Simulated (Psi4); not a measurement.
# C3H11AlO (SMILES C[Al-](C)(C)[OH2+]): a chain of runs, part 2 of 2

Psi4 1.11.

## 4. The doublet cation: a structure relaxation at UPBE0/def2-SVP (density fitting) (run 3)

File job.py:

```python
import psi4

psi4.set_memory('1600 MB')
psi4.set_num_threads(1)
psi4.set_output_file('output.dat', False)

m = psi4.geometry("""
1 2
C
Al 1 1.985794
C 2 1.985824 1 117.26189
C 2 1.972494 1 117.94569 3 -150.50534
O 2 2.066413 4 103.03118 1 104.86218
H 1 1.104973 2 113.96852 4 170.80108
H 1 1.104917 6 105.73553 2 -120.93693
H 1 1.105267 7 105.46634 6 113.71483
H 3 1.105267 2 113.54464 4 -47.23266
H 3 1.104976 9 107.50526 2 127.01781
H 3 1.104918 10 105.7334 9 -112.29426
H 4 1.103579 2 112.7444 1 -165.734
H 4 1.104717 12 106.41657 2 121.6447
H 4 1.103586 12 107.33372 13 113.61344
H 5 0.966625 2 110.98325 4 120.83645
H 5 0.96662 15 106.61214 2 -121.01019
units angstrom
symmetry c1
""")

psi4.set_options({
    'basis': 'def2-SVP',
    'reference': 'uks',
    'geom_maxiter': 50,
})

energy_value = psi4.optimize("PBE0")
print('E =', round(energy_value, 9))
print(m.to_string(dtype='xyz', units='Angstrom'))
```

Launch:

```
$ python job.py
```

output.dat:

```text
Psi4 1.11 release

gradient() will perform analytic gradient computation.

   => Loading Basis Set <=

    Name: DEF2-SVP
    Role: ORBITAL
    Keyword: BASIS

         ---------------------------------------------------------
                                   SCF
                              UKS Reference
                        1 Threads,   1525 MiB Core
         ---------------------------------------------------------

  ==> Geometry <==

    Molecular point group: c1
    Full point group: C1

    Geometry (in Angstrom), charge = 1, multiplicity = 2:

       Center              X                  Y                   Z               Mass
    ------------   -----------------  -----------------  -----------------  -----------------
         C           -0.261470608240    -0.027021380549    -2.002336543465    12.000000000000
         AL          -0.261470608240    -0.027021380549    -0.016542543465    26.981538530000
         C           -0.261470608240    -1.792264229816     0.893080808306    12.000000000000
[... 12 lines of this table left out ...]
         H            2.194154822096     0.446309830367    -0.635193631817     1.007825032230

  Running in c1 symmetry.

  Rotational constants: A =      0.09468  B =      0.09349  C =      0.08483 [cm^-1]
  Rotational constants: A =   2838.46636  B =   2802.80546  C =   2543.13356 [MHz]
  Nuclear repulsion =  234.793259361750216

  Charge       = 1
  Multiplicity = 2
  Electrons    = 49
  Nalpha       = 25
  Nbeta        = 24

  ==> Algorithm <==

  SCF Algorithm Type is DF.
  DIIS enabled.
  MOM disabled.
  Fractional occupation disabled.
  Guess Type is SAD.
  Energy threshold   = 1.00e-08
  Density threshold  = 1.00e-08
  Integral threshold = 1.00e-12

  ==> Primary Basis <==

  Basis Set: DEF2-SVP
    Blend: DEF2-SVP
    Number of shells: 65
    Number of basis functions: 129
    Number of Cartesian functions: 134
    Spherical Harmonics?: true
    Max angular momentum: 2

  ==> DFT Potential <==

   => LibXC <=

    Version 7.1.2

   => Composite Functional: PBE0 <=

    PBE0 Hyb-GGA Exchange-Correlation Functional

    Deriv               =              1
    GGA                 =           TRUE
    Meta                =          FALSE

    Exchange Hybrid     =           TRUE
    MP2 Hybrid          =          FALSE

   => Exchange Functionals <=

    0.7500   Perdew, Burke & Ernzerhof

   => Exact (HF) Exchange <=

    0.2500               HF

   => Correlation Functionals <=

    1.0000   Perdew, Burke & Ernzerhof

   => LibXC Density Thresholds  <==

    XC_HYB_GGA_XC_PBEH:  1.00E-15

   => Molecular Quadrature <=

    Radial Scheme          =       TREUTLER
    Pruning Scheme         =           NONE
    Nuclear Scheme         =       TREUTLER

    Blocking Scheme        =         OCTREE
    BS radius alpha        =              1
    Pruning alpha          =              1
    Radial Points          =             75
    Spherical Points       =            302
    Total Points           =         342850
    Total Blocks           =           2565
    Max Points             =            256
    Max Functions          =            127
    Weights Tolerance      =       1.00E-15

   => Loading Basis Set <=

    Name: (DEF2-SVP AUX)
    Role: JKFIT
    Keyword: DF_BASIS_SCF

  ==> Integral Setup <==

  DFHelper Memory: AOs need 0.082 GiB; user supplied 0.263 GiB.
  SCF_SUBTYPE=INCORE selected. In-core MEM_DF algorithm will be used.
  Using in-core AOs.

  ==> MemDFJK: Density-Fitted J/K Matrices <==

    J tasked:                   Yes
    K tasked:                   Yes
    wK tasked:                   No
    Memory [MiB]:               269
    Algorithm:                 Core
    Schwarz Cutoff:           1E-12
    Mask sparsity (%):       2.3917
    Fitting Condition:        1E-10

   => Auxiliary Basis Set <=

  Basis Set: (DEF2-SVP AUX)
    Blend: DEF2-UNIVERSAL-JKFIT
    Number of shells: 204
    Number of basis functions: 628
    Number of Cartesian functions: 735
    Spherical Harmonics?: true
    Max angular momentum: 4

  Cached 100.0% of DFT collocation blocks in 0.854 [GiB].

  Minimum eigenvalue in the overlap matrix is 1.1514398476E-02.
  Reciprocal condition number of the overlap matrix is 2.0168262510E-03.
    Using symmetric orthogonalization.

  ==> Pre-Iterations <==

  SCF Guess: Superposition of Atomic Densities via on-the-fly atomic UHF (no occupation information).

   -------------------------
    Irrep   Nso     Nmo
   -------------------------
     A        129     129
   -------------------------
    Total     129     129
   -------------------------

  ==> Iterations <==

                           Total Energy        Delta E     RMS |[F,P]|

[... 3 lines left out ...]
   @DF-UKS iter   3:  -437.73273458711873   -5.36347e-01   7.52504e-04 ADIIS/DIIS
[... 5 lines left out ...]
   @DF-UKS iter   9:  -437.73772189926228   -3.68723e-07   1.39535e-06 DIIS
[... 5 lines left out ...]
   @DF-UKS iter  15:  -437.73772193398094   -3.29692e-12   7.44515e-09 DIIS
[... 13 lines left out ...]
   @S   Observed:                5.000000000E-01
[... 51 lines left out ...]
    DFT Exchange-Correlation Energy =     -35.5720258196437129
[... 28 lines left out ...]
 Dipole Z            :          0.7991284           -0.6121523            0.1869762
[... 213 lines left out ...]
    Weights Tolerance      =       1.00E-15
[... 62 lines left out ...]
   @DF-UKS iter   4:  -437.75328107081555   -3.13571e-05   1.40420e-05 DIIS
[... 5 lines left out ...]
   @DF-UKS iter  10:  -437.75328951576421   -1.42115e-08   3.84987e-07 DIIS
[... 13 lines left out ...]
   @Spin Contamination Metric:   6.846300511E-03
[... 12 lines left out ...]
  @DF-UKS Final Energy:  -437.75328952221281
[... 8 lines left out ...]
    VV10 Nonlocal Energy =                  0.0000000000000000
[... 117 lines left out ...]
	                                 ==> Convergence Check <==
[... 119 lines left out ...]
   @DF-UKS iter   0:  -437.74252311649815   -4.37743e+02   1.65669e-03
[... 5 lines left out ...]
   @DF-UKS iter   6:  -437.76405260249066   -3.28090e-06   5.03618e-06 DIIS
[... 5 lines left out ...]
   @DF-UKS iter  12:  -437.76405302217717   -2.27715e-10   3.71551e-08 DIIS
[... 13 lines left out ...]
   @S^2 Observed:                7.557948831E-01
[... 15 lines left out ...]
    One-Electron Energy =               -1059.9584638990959320
[... 28 lines left out ...]
 Dipole X            :          1.7820882           -0.9154577            0.8666305
[... 99 lines left out ...]
	   Step    Total Energy     Delta E     Max Force     RMS Force      Max Disp      RMS Disp
[... 114 lines left out ...]
   @DF-UKS iter   2:  -437.76662366894044   -4.36325e-04   1.47435e-04 ADIIS/DIIS
[... 5 lines left out ...]
   @DF-UKS iter   8:  -437.76680786433263   -1.01807e-08   3.56579e-07 DIIS
[... 13 lines left out ...]
   @Spin Contamination Metric:   5.288922274E-03
[... 12 lines left out ...]
  @DF-UKS Final Energy:  -437.76680786622518
[... 8 lines left out ...]
    VV10 Nonlocal Energy =                  0.0000000000000000
[... 117 lines left out ...]
	                                 ==> Convergence Check <==
[... 119 lines left out ...]
   @DF-UKS iter   0:  -437.72975689325318   -4.37730e+02   1.15673e-03
[... 5 lines left out ...]
   @DF-UKS iter   6:  -437.76915686786953   -1.13268e-06   2.08627e-06 DIIS
[... 5 lines left out ...]
   @DF-UKS iter  12:  -437.76915695425816   -4.77485e-12   7.81289e-09 DIIS
[... 13 lines left out ...]
   @S   Observed:                5.000000000E-01
[... 15 lines left out ...]
    DFT Exchange-Correlation Energy =     -35.5822764370418980
[... 28 lines left out ...]
 Dipole Z            :          0.6739131           -0.2505148            0.4233983
[... 149 lines left out ...]
	   Step    Total Energy     Delta E     Max Force     RMS Force      Max Disp      RMS Disp
[... 108 lines left out ...]
   @DF-UKS iter   2:  -437.77074765806907   -2.36911e-06   5.68689e-06 DIIS
[... 5 lines left out ...]
   @DF-UKS iter   8:  -437.77074801788655   -3.41061e-12   4.59773e-09 DIIS
[... 13 lines left out ...]
   @S   Observed:                5.000000000E-01
[... 15 lines left out ...]
    DFT Exchange-Correlation Energy =     -35.5832401107318859
[... 28 lines left out ...]
 Dipole Z            :          0.5309677           -0.0580435            0.4729242
[... 171 lines left out ...]
    Weights Tolerance      =       1.00E-15
[... 25 lines left out ...]
   @DF-UKS iter   4:  -437.77074917193897   -1.66434e-08   1.18835e-07 DIIS
[... 13 lines left out ...]
   @S^2 Expected:                7.500000000E-01
[... 15 lines left out ...]
    Nuclear Repulsion Energy =            233.8648365499741431
[... 5 lines left out ...]
    Total Energy =                       -437.7707491722031818
[... 118 lines left out ...]
	Measures of convergence in internal coordinates in au.
[... 107 lines left out ...]
   @DF-UKS iter   1:  -437.77074965640196    9.89739e-05   1.98528e-06 DIIS
[... 5 lines left out ...]
   @DF-UKS iter   7:  -437.77074975778169   -6.70752e-12   5.72043e-09 DIIS
[... 13 lines left out ...]
   @S   Observed:                5.000000000E-01
[... 37 lines left out ...]
    Final Occupation by Irrep:
              A
    DOCC [    24 ]
    SOCC [     1 ]
    NA   [    25 ]
    NB   [    24 ]

  @DF-UKS Final Energy:  -437.77074975778169

   => Energetics <=

    Nuclear Repulsion Energy =            233.8796573296910992
    One-Electron Energy =               -1056.5358095296842293
    Two-Electron Energy =                 420.4687123847353973
    DFT Exchange-Correlation Energy =     -35.5833099425239823
    Empirical Dispersion Energy =           0.0000000000000000
    VV10 Nonlocal Energy =                  0.0000000000000000
    Total Energy =                       -437.7707497577816866

  UHF NO Occupations:
  HONO-2 :   23  A 1.9993036
  HONO-1 :   24  A 1.9990572
  HONO-0 :   25  A 1.0000000
  LUNO+0 :   26  A 0.0009428
  LUNO+1 :   27  A 0.0006964
  LUNO+2 :   28  A 0.0001697
  LUNO+3 :   29  A 0.0001583

Computation Completed

Properties will be evaluated at   0.000000,   0.000000,   0.000000 [a0]

Properties computed using the SCF density matrix

 Multipole Moments:

 ------------------------------------------------------------------------------------
     Multipole            Electronic (a.u.)      Nuclear  (a.u.)        Total (a.u.)
 ------------------------------------------------------------------------------------

 L = 1.  Multiply by 2.5417464519 to convert [e a0] to [Debye]
 Dipole X            :          2.7269431           -1.9952262            0.7317168
 Dipole Y            :          1.4354686           -0.1470373            1.2884313
 Dipole Z            :          0.5263493           -0.0541835            0.4721659
 Magnitude           :                                                    1.5551223

 ------------------------------------------------------------------------------------

	total time  =         10 seconds =       0.17 minutes

         ------------------------------------------------------------
                                   SCF GRAD
         ------------------------------------------------------------

  ==> Geometry <==

    Molecular point group: c1
    Full point group: C1

    Geometry (in Angstrom), charge = 1, multiplicity = 2:

       Center              X                  Y                   Z               Mass
    ------------   -----------------  -----------------  -----------------  -----------------
         C            0.049821241267    -0.250332796714    -2.030886742121    12.000000000000
         AL           0.049821241267    -0.250332796714    -0.091696969846    26.981538530000
         C            0.049821241267    -1.503524581854     1.388119867337    12.000000000000
[... 12 lines of this table left out ...]
         H            1.842732916598     1.662925011587    -0.230518278868     1.007825032230

  Nuclear repulsion =  233.879657329691071

   => Molecular Quadrature <=

    Radial Scheme          =       TREUTLER
    Pruning Scheme         =           NONE
    Nuclear Scheme         =       TREUTLER

    Blocking Scheme        =         OCTREE
    BS radius alpha        =              1
    Pruning alpha          =              1
    Radial Points          =             75
    Spherical Points       =            302
    Total Points           =         343168
    Total Blocks           =           2584
    Max Points             =            256
    Max Functions          =            127
    Weights Tolerance      =       1.00E-15

  -Total Gradient:
     Atom            X                  Y                   Z
    ------   -----------------  -----------------  -----------------
       1        0.000005379399     0.000026602842     0.000022882475
       2        0.000074249131    -0.000068141334    -0.000021000059
       3        0.000002900792     0.000033351768    -0.000003997035
[... 12 lines of this table left out ...]
      16        0.000028248318    -0.000035619993    -0.000016431289

	total time  =          3 seconds =       0.05 minutes

    			-----------------------------------------

    			 OPTKING 3.0: for geometry optimizations

    			        with contributions from

    			-----------------------------------------

	                            ===> Fragment 1 <==

	 Z (Atomic Numbers)          Masses                          Geom
	       6.000000            12.000000          0.09414850 -0.47306043 -3.83781973
	      13.000000            26.981539          0.09414850 -0.47306043 -0.17328216
	       6.000000            12.000000          0.09414850 -2.84124968  2.62316638
[... 12 lines of this table left out ...]
	       1.000000             1.007825          3.48226053  3.14247284 -0.43561641

	 - Coordinate -           - BOHR/RAD -       - ANG/DEG -
	 R(1,2)           =         3.664538           1.939190
	 R(1,6)           =         2.087916           1.104878
	 R(1,7)           =         2.082223           1.101865
[... 71 lines of this table left out ...]
	 D(5,2,4,14)      =         1.061416          60.814629

	        --- Internal Coordinate Step in ANG or DEG, aJ/ANG or AJ/DEG ---
	-------------------------------------------------------------------------------
	           Coordinate      Previous         Force          Change          New
	           ----------      --------        ------          ------        ------
	               R(1,2)       1.93919        0.00003       -0.00003       1.93916
	               R(1,6)       1.10488        0.00002       -0.00001       1.10487
	               R(1,7)       1.10186       -0.00008       -0.00001       1.10186
[... 71 lines of this table left out ...]
	          D(5,2,4,14)      60.81463        0.00000        0.01140      60.82603
	-------------------------------------------------------------------------------

	                                 ==> Convergence Check <==

	Measures of convergence in internal coordinates in au.

	Criteria marked as inactive (o), active & met (*), and active & unmet ( ).

	----------------------------------------------------------------------------------------------
	   Step    Total Energy     Delta E     Max Force     RMS Force      Max Disp      RMS Disp
	----------------------------------------------------------------------------------------------
	  Convergence Criteria     1.00e-06 *    3.00e-04 *             o    1.20e-03 *             o
	----------------------------------------------------------------------------------------------
	    14    -437.77074976   -5.86e-07 *    5.70e-05 *    1.67e-05 o    4.32e-03      1.71e-03 o  ~
	----------------------------------------------------------------------------------------------

Next Geometry in Ang
	Fragment 1 (Ang)

	    C   0.0499782210  -0.2503398284  -2.0309732863
	   Al   0.0487617455  -0.2506400035  -0.0918148029
	    C   0.0496729576  -1.5035744585   1.3881893411
[... 12 lines of this table left out ...]
	    H   1.8424136230   1.6625871085  -0.2303943425

    Final optimized geometry and variables:
    Molecular point group: c1
    Full point group: C1

    Geometry (in Angstrom), charge = 1, multiplicity = 2:

    C
    AL            1    1.939190
    C             2    1.939162      1  139.740205
    C             2    2.302582      1  100.704482      3 -121.074773
    O             2    1.946276      4  100.790347      1  107.141975
[... 10 lines of this table left out ...]
    H             5    0.970130     15  108.798498      2 -167.803563

[set-up sections that repeat, and orbital energies of the middle runs, are left out above]
```

The script printed:

```text
Optimizer: Optimization complete!
E = -437.770749758
16
1 2 AlC3H11O
C                     0.049821241267    -0.250332796714    -2.030886742121
Al                    0.049821241267    -0.250332796714    -0.091696969846
C                     0.049821241267    -1.503524581854     1.388119867337
C                    -1.888008926847     0.917477698824     0.335992703179
O                     1.389104697638     1.075600332459     0.394320698669
H                     0.959395944978    -0.765194419847    -2.389140550176
H                    -0.814345040510    -0.811818921377    -2.420830554236
H                     0.025499194130     0.751129258215    -2.489045914499
H                     0.023993363405    -1.035366436085     2.384913390944
H                     0.960116221698    -2.126984117634     1.329748609101
H                    -0.813535222721    -2.184963787361     1.322036174526
H                    -1.767564017834     1.108197559676     1.407810501313
H                    -2.577147344674     0.116831946536     0.042926478270
H                    -1.768125620527     1.755412733208    -0.359097210800
H                     1.842836298588     1.119824165478     1.250664753190
H                     1.842732916598     1.662925011587    -0.230518278868
```

Run time: 4 min. Hardware: 1 thread of Intel Xeon 6975P-C (Granite Rapids), shared host; peak memory 1.4 GiB.

Steps, from the record of the run:

```
step  energy from the first frame kept (eV)  largest force (eV/Å)
   0                                 0.0000                3.0998
   1                                -0.4236                2.0033
   2                                -0.7165                1.0083
   3                                -0.7915                0.5640
   4                                -0.8554                0.2723
   5                                -0.8825                0.1320
   6                                -0.8922                0.1107
   7                                -0.8970                0.0423
   8                                -0.8981                0.0386
   9                                -0.8984                0.0273
  10                                -0.8986                0.0166
  11                                -0.8987                0.0146
  12                                -0.8987                0.0104
  13                                -0.8987                0.0085
```

After the run. Bond lengths: C1–Al2 1.939 Å, Al2–C3 1.939 Å, Al2–C4 2.303 Å, Al2–O5 1.946 Å, C1–H6 1.105 Å, C1–H7 1.102 Å, C1–H8 1.102 Å, C3–H9 1.102 Å, C3–H10 1.105 Å, C3–H11 1.102 Å, C4–H12 1.095 Å, C4–H13 1.096 Å, C4–H14 1.095 Å, O5–H15 0.970 Å, O5–H16 0.970 Å. Some angles: C1–Al2–C3 139.7°, C1–Al2–C4 100.7°, C1–Al2–O5 104.5°, C3–Al2–C4 100.7°, C3–Al2–O5 104.5°, C4–Al2–O5 100.8°, Al2–C1–H6 108.9°, Al2–C1–H7 110.7°, Al2–C1–H8 114.6°, Al2–C3–H9 114.6°.

## 5. Results

This closing draws on all 2 parts.

| quantity | value |
| --- | --- |
| run 1, PBE0/def2-SVP: total energy at the end | -438.06146 Eh |
| run 1, PBE0/def2-SVP: dipole moment | 4.18 D |
| run 1, PBE0/def2-SVP: HOMO energy | -6.81 eV |
| run 1, PBE0/def2-SVP: LUMO energy | 0.17 eV |
| run 1, PBE0/def2-SVP: HOMO–LUMO gap | 6.99 eV |
| doublet cation, run 2: total energy | -437.73772 Eh |
| doublet cation, run 2: HOMO energy (highest over α and β) | -12.07 eV |
| doublet cation, run 2: LUMO energy (lowest over α and β) | -10.77 eV |
| doublet cation, run 2: ⟨S²⟩ | 0.757 |
| doublet cation, run 3: total energy at the end | -437.77075 Eh |
| doublet cation, run 3: HOMO energy (highest over α and β) | -12.25 eV |
| doublet cation, run 3: LUMO energy (lowest over α and β) | -8.64 eV |
| doublet cation, run 3: ⟨S²⟩ | 0.754 |
| adiabatic ionisation energy (to the doublet cation, no zero-point term) | 7.911 eV |

**Reading.** The adiabatic ionisation energy (to the doublet cation, no zero-point term) is 7.91 eV (182 kcal/mol). The optimisation (run 1, PBE0/def2-SVP) took 6 steps and changed the energy by -0.014 eV. The optimisation (doublet cation, run 3) took 14 steps and changed the energy by -0.899 eV.
